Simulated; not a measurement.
# MoWSe2S2 interface cell: levels of theory

Aim: for MoWSe2S2 interface cell, compare levels of theory; the runs are relaxing the atoms and single point.

Program: an electronic-structure code. Level of theory: DFT PBE+D3(BJ), scalar-relativistic, plane waves, PAW, and further levels as typed in the inputs. These are calculated values, not measurements.

### Step 1. The structure to begin with

It takes space group P3m1 (No. 156, trigonal). Conventional cell: a = 3.160 Å, b = 3.160 Å, c = 25.545 Å, α = 90.00°, β = 90.00°, γ = 120.00°. Around S (site symmetry 3m) lie 3 Mo at 2.40 Å. Around Mo (site symmetry 3m) lie 6 S at 2.40 Å. Around Se (site symmetry 3m) lie 3 W at 2.48 Å. W (site symmetry 3m) has 6 Se at 2.48 Å as nearest neighbours.

As a file:

```cif
data_structure
_symmetry_space_group_name_H-M 'P 1'
_symmetry_Int_Tables_number 1
_cell_length_a 3.1600
_cell_length_b 3.1600
_cell_length_c 25.5450
_cell_angle_alpha 90.000
_cell_angle_beta 90.000
_cell_angle_gamma 120.000
_cell_volume 220.91
loop_
_atom_site_label
_atom_site_type_symbol
_atom_site_fract_x
_atom_site_fract_y
_atom_site_fract_z
_atom_site_occupancy
S1 S 0.66667 0.33333 0.31317 1
Mo1 Mo 0.33333 0.66667 0.37444 1
S2 S 0.66667 0.33333 0.43570 1
Se1 Se 0.33333 0.66667 0.55529 1
W1 W 0.66667 0.33333 0.62106 1
Se2 Se 0.33333 0.66667 0.68683 1
```

### Step 2. Relaxing the atoms: MoWSe2S2 interface cell, no spin

The input, input.yaml:

```yaml
crystal:
  lattice:
    - [3.16, 0.0, 0.0]
    - [-1.58, 2.736640276, 0.0]
    - [0.0, 0.0, 25.545]
  atoms:
    - { symbol: S, position: [0.6666666667, 0.3333333333, 0.3131728323] }
    - { symbol: Mo, position: [0.3333333333, 0.6666666667, 0.3744372676] }
    - { symbol: S, position: [0.6666666667, 0.3333333333, 0.4357017029] }
    - { symbol: Se, position: [0.3333333333, 0.6666666667, 0.5552945782] }
    - { symbol: W, position: [0.6666666667, 0.3333333333, 0.621060873] }
    - { symbol: Se, position: [0.3333333333, 0.6666666667, 0.6868271677] }
scf:
  occupations: { method: gaussian, width: 0.01 }
  n_extra_bands: 6
output:
  forces: true
  stress: false
  write_density: true
  write_potential: true
  elf: true
  volumetric_format: npy
kpoints:
  mp_grid: { grid: [12, 12, 1] }
efield:
  axis: 3
  dipole_correction: true
hamiltonian:
  xc: pbe
  dispersion: d3bj
relax:
  f_tol: 0.005
  max_steps: 120
```

The run is started by

```bash
$ dft run input.yaml --threads 4 --pin off --max-ram 11264MiB --backend cpu --events-out ev --progress --plain --runs-dir out
```

Standard output, shortened:

```text
Warning: RAYON_NUM_THREADS=4 ignored (pool sized by the plan → 4); use --threads N
scf.n_extra_bands = 6 over 36 filled bands (N_el = 72.0): the run solves 42 bands
[...]
Pseudopotentials: kind: paw
Pseudopotential: S, paw, valence charge 6, recommended cutoff 420 eV (normal), S.paw
Pseudopotential: Mo, paw, valence charge 14, recommended cutoff 420 eV (normal), Mo.paw
Pseudopotential: Se, paw, valence charge 16, recommended cutoff 420 eV (normal), Se.paw
Pseudopotential: W, paw, valence charge 14, recommended cutoff 420 eV (normal), W.paw
Functional definition: PBE
[...]
Crystal: 6 atoms, lattice volume = 220.908 Å³
Basis set: ecut = 420 eV, 4249 PW (Γ), exchange–correlation on 48×48×360 points (8 copies of the dense FFT grid, shifted against one another)
Bands: 42, of which v1, the nominal top of the filled ones, is band 36 counted from 1 (35 counted from 0)
Symmetry: 6 space group operations
Space group: P3m1 (ITA 156), of the structure as read, at distance tolerance 6.0e-5 Å
k-points: 19 of 144 (time reversal used)
[...]
SCF iter   1: F=—  HF=-28089.550774 eV  |F-HF|=—  |Δ(HF+E_count)|=         —  Δρ=4.08e-3  dr2=1.09e-1  ethr=1.77e-3  p=0.039 e·Å  D=3.23e-2 V/Å  ΔV_dip=-0.83 eV  dr2_dipole=1.12e-2  V_vac-E_F(+/−)=4.09/4.92 eV  ⟨swp⟩=8.9  Hψ=3538  notcnv=0
[...]
NSCF: frozen V_eff on 19 k-points
[...]
SCF converged after 2 iterations
Free energy (F): -28089.599491 eV
[...]
E sigma→0 (E₀):  -28089.599491 eV
Fermi energy:    4.193343 eV
Dipole field:    D = 0.006876 V/Å  (p = 0.008395 e·Å, saw-weighted, corrected)
Work function:   Φ+ = 4.4753 eV   Φ− = 4.6510 eV
Levels:          The Fermi level and band energies are counted from a zero that moves with the ramp; work functions are not
[...]
--- Forces (eV/Å), atoms counted from 1 ---
  atom   1  S      0.00000000    -0.00000000     0.00020974
  atom   2  Mo     0.00000000    -0.00000000    -0.00000951
  atom   3  S      0.00000000    -0.00000000    -0.00001643
  atom   4  Se     0.00000000     0.00000000    -0.00013886
  atom   5  W      0.00000000    -0.00000000     0.00037914
  atom   6  Se     0.00000000     0.00000000    -0.00037248
[...]
--- Band table (eV; the first three rows and the last of 19) ---
[...]
--- Relaxed structure (9 steps of the walk, 9 accepted, 0 SCFs on fresh bases) ---
  F+E_penalty+E_count = -28089.59949149 eV   max|allowed force component| = 3.811e-4 eV/Å
  atoms:
    - { symbol: S, position: [0.6666666666666665, 0.3333333333333333, 0.3139481892811634] }
    - { symbol: Mo, position: [0.3333333333333333, 0.6666666666666666, 0.3751983312856648] }
    - { symbol: S, position: [0.6666666666666665, 0.3333333333333333, 0.43641145833654216] }
    - { symbol: Se, position: [0.3333333333333333, 0.6666666666666666, 0.5524911940905275] }
    - { symbol: W, position: [0.6666666666666665, 0.3333333333333333, 0.6203078012766452] }
    - { symbol: Se, position: [0.3333333333333333, 0.6666666666666666, 0.6881374474294563] }
```

It took 2 min on 4 threads of Intel Xeon at 2.50GHz (Skylake/Cascade Lake), shared host; peak memory 0.7 GiB.

The steps of the relaxation:

```csv
step,energy from step 1 (eV/cell),largest force component (eV/Å)
1,0.0000,1.0314
2,-0.0001,0.9221
3,-0.0524,0.0284
4,-0.0525,0.0273
5,-0.0527,0.0208
6,-0.0532,0.0273
7,-0.0533,0.0129
8,-0.0533,0.0004
9,-0.0533,0.0004
```

Step 1 is the start.

The cell repeats along c, and a dipole correction in the vacuum removes the field between the copies.

Density in a lattice plane of the grid's cell (edges 3.16 and 25.55 Å, at 0.333 of the third edge), which holds S and W.

Ten even steps from ' ' (0.00 e/Å³) to '@' (4.42 e/Å³):
```
            
            
            
            
            
  ..        
      ::==::
      ++@@++
......      
            
      ::::::
      ......
      ......
      ::::::
            
            
            
            
            
            
```
Columns run along the first of these edges and rows up along the second, over one cell in 6 and 20 even steps from the bottom left corner. Atoms in the plane (fractional): S at (0.67, 0.31), S at (0.67, 0.44), W at (0.67, 0.62).

ELF in the same plane.

Ten even steps from '0' (0.00) to '9' (0.83):
```
000000
000000
000000
000000
242000
897313
464464
242786
888424
021010
818969
313787
313787
818969
101797
000000
000000
000000
000000
000000
```
Columns run along the first of these edges and rows up along the second, over one cell in 6 and 20 even steps from the bottom left corner. Atoms in the plane (fractional): S at (0.67, 0.31), S at (0.67, 0.44), W at (0.67, 0.62).

Both are smooth fields of the valence electrons: close to the nuclei they are not physical.

Maxima of ELF outside the ion cores: 0.95 beside S, off the lines to its neighbours, 0.8 Å from S; 0.89 beside Se, off the lines to its neighbours, 1.0 Å from Se; 0.86 in the shell around S, 0.8 Å from S.

### Step 3. Single point: LDA

It takes the final geometry of step 2.

The input, input.yaml:

```yaml
crystal:
  lattice:
    - [3.16, 0.0, 0.0]
    - [-1.58, 2.736640276, 0.0]
    - [0.0, 0.0, 25.545]
  atoms:
    - { symbol: S, position: [0.6666666667, 0.3333333333, 0.3139481893] }
    - { symbol: Mo, position: [0.3333333333, 0.6666666667, 0.3751983313] }
    - { symbol: S, position: [0.6666666667, 0.3333333333, 0.4364114583] }
    - { symbol: Se, position: [0.3333333333, 0.6666666667, 0.5524911941] }
    - { symbol: W, position: [0.6666666667, 0.3333333333, 0.6203078013] }
    - { symbol: Se, position: [0.3333333333, 0.6666666667, 0.6881374474] }
scf:
  occupations: { method: gaussian, width: 0.01 }
  n_extra_bands: 6
output:
  eigenvalues: true
kpoints:
  mp_grid: { grid: [12, 12, 1] }
efield:
  axis: 3
  dipole_correction: true
hamiltonian:
  xc: lda
```

The run is started by

```bash
$ dft run input.yaml --threads 4 --pin off --max-ram 11264MiB --backend cpu --events-out ev --progress --plain --runs-dir out
```

Standard output, shortened:

```text
[...]
SCF converged after 9 iterations
Free energy (F): -27482.848284 eV
[...]
E sigma→0 (E₀):  -27482.848284 eV
Fermi energy:    3.912775 eV
Dipole field:    D = 0.006970 V/Å  (p = 0.008509 e·Å, saw-weighted, corrected)
Work function:   Φ+ = 4.7409 eV   Φ− = 4.9190 eV
Levels:          The Fermi level and band energies are counted from a zero that moves with the ramp; work functions are not
[...]
--- Band table (eV; the first three rows and the last of 19) ---
[...]
```

Wall time 20 s (4 threads of Intel Xeon at 2.50GHz (Skylake/Cascade Lake), shared host); peak memory 0.62 GiB.

### Step 4. Single point: PBE

It takes the final geometry of step 2.

input.yaml: that of step 3 with these lines changed.

```diff
@@ -23,2 +23,2 @@
 hamiltonian:
-  xc: lda
+  xc: pbe
```

The run is started by

```bash
$ dft run input.yaml --threads 4 --pin off --max-ram 11264MiB --backend cpu --events-out ev --progress --plain --runs-dir out
```

Standard output, shortened:

```text
Warning: RAYON_NUM_THREADS=4 ignored (pool sized by the plan → 4); use --threads N
scf.n_extra_bands = 6 over 36 filled bands (N_el = 72.0): the run solves 42 bands
[...]
[... 6 set-up lines as earlier in the session ...]
[...]
Crystal: 6 atoms, lattice volume = 220.908 Å³
Basis set: ecut = 420 eV, 4249 PW (Γ)
Bands: 42, of which v1, the nominal top of the filled ones, is band 36 counted from 1 (35 counted from 0)
[... 2 set-up lines as earlier in the session ...]
k-points: 19 of 144 (time reversal used)
[...]
SCF iter   1: F=—  HF=-28087.190245 eV  |F-HF|=—  |Δ(HF+E_count)|=         —  Δρ=4.21e-3  dr2=1.36e-1  ethr=1.77e-3  p=0.044 e·Å  D=3.60e-2 V/Å  ΔV_dip=-0.92 eV  dr2_dipole=2.02e-2  V_vac-E_F(+/−)=4.05/4.97 eV  ⟨swp⟩=9.1  Hψ=3513  notcnv=0
[...]
SCF iter   9: F=-28087.182332 eV  HF=-28087.182332 eV  |F-HF|=1.50e-8  |Δ(HF+E_count)|=   3.97e-8  Δρ=3.21e-6  dr2=5.02e-8  ethr=1.39e-10  p=0.008 e·Å  D=6.90e-3 V/Å  ΔV_dip=-0.18 eV  dr2_dipole=7.07e-9  V_vac-E_F(+/−)=4.48/4.65 eV  ⟨swp⟩=8.7  Hψ=2709  notcnv=0
[...]
SCF converged after 9 iterations
Free energy (F): -28087.182332 eV
[...]
E sigma→0 (E₀):  -28087.182332 eV
Fermi energy:    4.193197 eV
Dipole field:    D = 0.007006 V/Å  (p = 0.008553 e·Å, saw-weighted, corrected)
Work function:   Φ+ = 4.4735 eV   Φ− = 4.6525 eV
Levels:          The Fermi level and band energies are counted from a zero that moves with the ramp; work functions are not
[...]
--- Band table (eV; the first three rows and the last of 19) ---
[...]
```

Wall time 22 s (4 threads of Intel Xeon at 2.50GHz (Skylake/Cascade Lake), shared host); peak memory 0.63 GiB.

### Step 5. Single point: r2SCAN

It takes the final geometry of step 2.

input.yaml: that of step 4 with these lines changed.

```diff
@@ -17,2 +17,6 @@
   eigenvalues: true
+  write_density: true
+  write_potential: true
+  elf: true
+  volumetric_format: npy
 kpoints:
@@ -23,2 +27,2 @@
 hamiltonian:
-  xc: pbe
+  xc: r2scan
```

The run is started by

```bash
$ dft run input.yaml --threads 4 --pin off --max-ram 11264MiB --backend cpu --events-out ev --progress --plain --runs-dir out
```

Standard output, shortened:

```text
[...]
WARN: The output density's exchange-correlation potential varies sharply where the density is thin. Do not read a vacuum level from v_tot or v_xc, or from such a field of the output density. On a cell that repeats whose density bears no net charge and no dipole along the vacuum's axis use [...]
SCF converged after 10 iterations
Free energy (F): -28137.237928 eV
[...]
E sigma→0 (E₀):  -28137.237928 eV
Fermi energy:    4.053076 eV
Dipole field:    D = 0.006191 V/Å  (p = 0.007559 e·Å, saw-weighted, corrected)
Work function:   Φ+ = 4.6441 eV   Φ− = 4.8022 eV
Levels:          The Fermi level and band energies are counted from a zero that moves with the ramp; work functions are not
[...]
--- Band table (eV; the first three rows and the last of 19) ---
[...]
```

It took 48 s on 4 threads of Intel Xeon at 2.50GHz (Skylake/Cascade Lake), shared host; peak memory 1.1 GiB.

Density in a lattice plane of the grid's cell (edges 3.16 and 25.55 Å, at 0.333 of the third edge), which holds S and W.

Ten even steps from ' ' (0.00 e/Å³) to '@' (4.43 e/Å³):
```
            
            
            
            
            
  ..        
      ::==::
      ++@@++
......      
            
      ::::::
      ......
      ......
      ::::::
            
            
            
            
            
            
```
Columns run along the first of these edges and rows up along the second, over one cell in 6 and 20 even steps from the bottom left corner. Atoms in the plane (fractional): S at (0.67, 0.31), S at (0.67, 0.44), W at (0.67, 0.62).

ELF in the same plane.

Ten even steps from '0' (0.00) to '9' (0.82):
```
000000
000000
000000
000000
252000
898313
464474
252786
888414
020010
818969
313787
313787
818969
102898
000000
000000
000000
000000
000000
```
Columns run along the first of these edges and rows up along the second, over one cell in 6 and 20 even steps from the bottom left corner. Atoms in the plane (fractional): S at (0.67, 0.31), S at (0.67, 0.44), W at (0.67, 0.62).

Both are smooth fields of the valence electrons: close to the nuclei they are not physical.

Outside the cores ELF peaks at 0.95 beside S, off the lines to its neighbours, 0.8 Å from S; 0.89 beside Se, off the lines to its neighbours, 1.0 Å from Se; 0.87 on the S–Mo line, 0.8 Å from S.

### Step 6. Single point: PBE with spin-orbit coupling

It takes the final geometry of step 2.

input.yaml: that of step 5 with these lines changed.

```diff
@@ -17,6 +17,2 @@
   eigenvalues: true
-  write_density: true
-  write_potential: true
-  elf: true
-  volumetric_format: npy
 kpoints:
@@ -27,2 +23,6 @@
 hamiltonian:
-  xc: r2scan
+  xc: pbe
+  pseudopotentials: { kind: paw_fr }
+magnetization:
+  noncollinear: true
+  spin_orbit: true
```

The run is started by

```bash
$ dft run input.yaml --threads 4 --pin off --max-ram 11264MiB --backend cpu --events-out ev --progress --plain --runs-dir out
```

Standard output, shortened:

```text
Warning: RAYON_NUM_THREADS=4 ignored (pool sized by the plan → 4); use --threads N
scf.n_extra_bands = 6 over 72 filled bands (N_el = 72.0): the run solves 78 bands
[...]
Pseudopotentials: kind: paw_fr
Pseudopotential: S, paw_fr, valence charge 6, recommended cutoff 420 eV (normal), S.paw#standard-fr
Pseudopotential: Mo, paw_fr, valence charge 14, recommended cutoff 420 eV (normal), Mo.paw#standard-fr
Pseudopotential: Se, paw_fr, valence charge 16, recommended cutoff 420 eV (normal), Se.paw#standard-fr
Pseudopotential: W, paw_fr, valence charge 14, recommended cutoff 420 eV (normal), W.paw#standard-fr
[... 1 set-up line as earlier in the session ...]
[...]
non-collinear run that drives no moment, with spin-orbit: no starting moment large enough to seed its density (crystal.atoms[].spin), no starting occupations that ask for one, no magnetisation constraint and no magnetic field, so the semilocal B_xc is pinned to zero
[...]
SCF converged after 12 iterations
Magnetization: |M| = 0.0000 μB,  M = (+0.0000, +0.0000, +0.0000) μB
Absolute magnetization: 0.0000 μB (∫|m|)
  site 0: m = (+0.0000, +0.0000, +0.0000) μB, |m| = 0.0000 μB  (R = 0.99 Å)
  site 1: m = (+0.0000, +0.0000, +0.0000) μB, |m| = 0.0000 μB  (R = 0.99 Å)
  site 2: m = (+0.0000, +0.0000, +0.0000) μB, |m| = 0.0000 μB  (R = 0.99 Å)
  site 3: m = (+0.0000, +0.0000, +0.0000) μB, |m| = 0.0000 μB  (R = 1.04 Å)
  site 4: m = (+0.0000, +0.0000, +0.0000) μB, |m| = 0.0000 μB  (R = 1.04 Å)
  site 5: m = (+0.0000, +0.0000, +0.0000) μB, |m| = 0.0000 μB  (R = 1.04 Å)
Free energy (F): -28113.291816 eV
[...]
E sigma→0 (E₀):  -28113.291816 eV
Fermi energy:    4.293975 eV
Dipole field:    D = 0.007263 V/Å  (p = 0.008867 e·Å, saw-weighted, corrected)
Work function:   Φ+ = 4.3698 eV   Φ− = 4.5553 eV
Levels:          The Fermi level and band energies are counted from a zero that moves with the ramp; work functions are not
[...]
--- Band table (eV; the first three rows and the last of 19) ---
[...]
```

Run time: 1.7 min. Hardware: 4 threads of Intel Xeon at 2.50GHz (Skylake/Cascade Lake), shared host; peak memory 2 GiB.

### Step 7. Single point: HSE06, no spin, mesh 6×6×1

It takes the final geometry of step 2.

input.yaml: that of step 6 with these lines changed.

```diff
@@ -18,3 +18,3 @@
 kpoints:
-  mp_grid: { grid: [12, 12, 1] }
+  mp_grid: { grid: [6, 6, 1] }
 efield:
@@ -23,6 +23,2 @@
 hamiltonian:
-  xc: pbe
-  pseudopotentials: { kind: paw_fr }
-magnetization:
-  noncollinear: true
-  spin_orbit: true
+  xc: hse06
```

The run is started by

```bash
$ dft run input.yaml --threads 4 --pin off --max-ram 11264MiB --backend cpu --events-out ev --progress --plain --runs-dir out
```

Standard output, shortened:

```text
Warning: RAYON_NUM_THREADS=4 ignored (pool sized by the plan → 4); use --threads N
scf.n_extra_bands = 6 over 36 filled bands (N_el = 72.0): the run solves 42 bands
[...]
[... 5 set-up lines as earlier in the session ...]
Functional definition: HSE06
[...]
Crystal: 6 atoms, lattice volume = 220.908 Å³
Basis set: ecut = 420 eV, 4249 PW (Γ)
Bands: 42, of which v1, the nominal top of the filled ones, is band 36 counted from 1 (35 counted from 0)
[... 2 set-up lines as earlier in the session ...]
[...]
hybrid outer 2: dexx = +3.871e-6 eV, tail = 1.21e-7 eV, Δε = 2.60e-3 eV (about 1.29e-4 eV left of the loop's levels)
hybrid SCF converged: 2 outer / 17 inner (+9 warm-up), last move |dexx| = 3.87e-6 eV, tail = 1.21e-7 eV
Stability not checked: this state was not tested for a lower state beside it, because the functional holds exact exchange (a hybrid, or Hartree-Fock), whose exchange loop this test does not read (fock_operator; see scf.lower_state_search)
Free energy (F): -28094.222976 eV
Frozen-core exchange: fock
[...]
E sigma→0 (E₀):  -28094.222976 eV
Fermi energy:    4.034973 eV
Dipole field:    D = 0.004860 V/Å  (p = 0.005933 e·Å, saw-weighted, corrected)
Work function:   Φ+ = 4.6781 eV   Φ− = 4.8023 eV
Levels:          The Fermi level and band energies are counted from a zero that moves with the ramp; work functions are not
[...]
--- Band table (eV; the first three rows and the last of 7) ---
[...]
```

It took 3.1 min on 4 threads of Intel Xeon at 2.50GHz (Skylake/Cascade Lake), shared host; peak memory 3.4 GiB.

(Continued in part 2 of 2.)
